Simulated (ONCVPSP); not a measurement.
# Sr: variants of one ONCV potential, part 2 of 4

One potential is built and tested. Then one design choice at a time is changed, to learn what it costs or gains.

ONCVPSP 4.0.1; first potential PBEsol, fully relativistic. Step numbers count through all parts.

## (3) The configuration tests of the same run

2 tests gave no usable energy difference (4s2 4p6 4d0 5s0; 4s1 4p6 4d0 5s2).

The tests as a table, with energies relative to 4s2 4p6 4d1 5s1.

| valence configuration | charge | ΔE all-electron (eV) | error AE − PS (meV) |
| --- | --- | --- | --- |
| 4s2 4p6 4d0 5s2 | 0 | -2.333 | +11 |
| 4s2 4p6 4d0 5s1 | +1 | 3.563 | +18 |

## (4) Does it scatter like the atom?

Taken from the files of the generation run. The phase is arctan(r·R′/R) of the radial function R, unwrapped, with energies in Ha. A pole is an energy at which the radial function vanishes at the test radius. The pseudo phase is shifted by a multiple of π to meet the all-electron one at the reference energy. Levels narrower than the energy grid can be missing from the poles. 

```tsv
channel	radius (bohr)	reference (Ha)	poles AE	poles PS	window around the reference with phases within 0.05 rad (Ha)	largest difference near zero (rad)
s	2.69	-0.12	-1.40, 1.83	-1.40, 1.80, 4.61	below 2.8	0.001
p3/2	2.13	-0.79	-0.25	-0.25	the whole range	0.000
p1/2	2.13	-0.83	-0.33, 4.99	-0.33, 4.76	the whole range	0.000
d5/2	4.06	-0.03	0.10, 1.22, 3.12	0.10, 1.24, 3.82	below 0.3	0.073
d3/2	4.06	-0.03	0.10, 1.22, 3.11	0.10, 1.24, 3.89	below 0.2	0.098
f7/2	3.56	0.28	1.02, 2.60, 4.98	1.46, 2.95	below 0.5	0.013
f5/2	3.56	0.28	1.02, 2.60, 4.98	1.46, 2.95	below 0.5	0.013
```

Phases (rad) along the scan:

```
E (Ha)  d3/2 AE  d3/2 PS  f5/2 AE  f5/2 PS
 -2.98    1.458    1.458    1.447    1.451
 -2.54    1.448    1.448    1.436    1.441
 -2.10    1.434    1.434    1.422    1.428
 -1.66    1.413    1.414    1.404    1.411
 -1.22    1.382    1.383    1.377    1.386
 -0.78    1.321    1.323    1.332    1.343
 -0.34    1.111    1.117    1.241    1.254
  0.10   -1.583   -1.571    0.921    0.930
  0.54   -3.874   -3.481   -1.004   -0.951
  0.98   -4.625   -4.606   -1.545   -1.444
  1.42   -4.778   -4.777   -1.914   -1.563
  1.86   -5.180   -5.125   -4.394   -1.635
  2.30   -7.630   -7.497   -4.645   -1.726
  2.74   -7.796   -7.734   -4.742   -3.794
  3.18   -7.863   -7.800   -4.873   -4.866
  3.62   -7.934   -7.837   -6.503   -5.821
  4.06   -8.181   -7.864   -7.694   -7.598
  4.50  -10.723   -7.891   -7.798   -7.755
  4.94  -10.914   -7.922   -7.850   -7.814
```

## (5) Plane-wave cutoff and ghosts

From the same output: the cutoffs (Ha) at which the residual kinetic energy of the hardest occupied pseudo-wave falls to 1 and 0.1 mHa per electron are 7.9 Ha and 15 Ha.

The program's own ghost test: GHOST(-) flagged for d3/2 at -380.5 eV; GHOST(+) flagged for d5/2 at 2492.5 eV, f7/2 at 78.0 eV, f5/2 at 78.1 eV.

Cutoff (Ha) at which the first wave of each channel reaches a given error (Ha per electron):

```
  error     s     p    d     f
1.0e-02   2.7   5.4  3.9   1.5
3.2e-03   3.3   6.4  4.7   2.4
1.0e-03   4.2   7.9  5.4   3.2
3.2e-04   6.8  13.0  6.1   3.9
1.0e-04   8.2  15.1  6.6   5.0
3.2e-05   9.2  16.9  7.1  12.1
1.0e-05  10.2  24.2  7.7  24.6
```

(Continued in part 3 of 4.)

Timing: 4 timed runs behind this needed 6.8 to 7 s of wall time each, on one thread (processor not recorded).
